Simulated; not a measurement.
CH3AlFOSb, SMILES [F][Sb]1[O][CH2][AlH]1, vertical energies of changing the electron count

With the program's Python interface.

Notebook, run cell by cell (the value of a cell's last expression is shown):

**Cell 1**
```python
from dataclasses import dataclass

import dft as az


@dataclass(frozen=True)
class Options:
    basis_set: str = "def2-SVPD"
    xc: str = "r2scan0"
```

**Cell 2**
```python
opts = Options()
```

**Cell 3**
```python
def energy(molecule, charge=0, unpaired=0):
    calc = (
        molecule.calculation()
        .basis(gaussian=opts.basis_set)  # the orbital basis, by name
        .functional(opts.xc)
    )
    if charge:
        calc = calc.charge(charge)
    if unpaired:
        calc = calc.spin("collinear", total=unpaired)
    return calc.run().report["free_energy_ev"]
```

**Cell 4**
```python
mol = (
    az.Crystal.molecule()
    .atom("F", (-1.5292, -1.8608, -0.9863))
    .atom("Sb", (0.3121, -1.9061, -0.3706))
    .atom("O", (0.7261, -0.1483, -1.3162))
    .atom("C", (0.632, 0.8384, -0.3096))
    .atom("Al", (-0.1007, -0.0905, 1.3404))
    .atom("H", (-0.1923, 1.5833, -0.6552))
    .atom("H", (1.5447, 1.3435, -0.0889))
    .atom("H", (-1.3005, 0.1835, 2.3305))
)

# total-energy differences at one geometry
parent = energy(mol, 0, 0)
cation = energy(mol, 1, 1)
print(f"E(N)   = {parent:.5f} eV")
print(f"E(N-1) = {cation:.5f} eV  (1 unpaired)")
print(f"vertical ionisation energy {cation - parent:.3f} eV")
```
Output:
```text
E(N)   = -18974.44150 eV
E(N-1) = -18966.39907 eV  (1 unpaired)
vertical ionisation energy 8.042 eV
```

At this unrelaxed geometry removing an electron costs 8.04 eV.

Notes:
- The settings weren't tested for convergence.
- The geometry is a force-field or estimated start, not a minimum of this method, and the basis set is short of its limit. All parts are taken at fixed geometry, without zero-point energy. At an unrelaxed start these energies can be a whole eV from those at the minimum, and a small affinity can change sign.
- def2 sets replace the cores of elements past krypton by effective core potentials.
- Hardware and time: 19 s on 1 thread of Intel(R) Xeon(R) 6975P-C (Granite Rapids) (shared host), peak memory 0.61 GiB.

(Lines on the test bed's own set-up are left out of the output.)
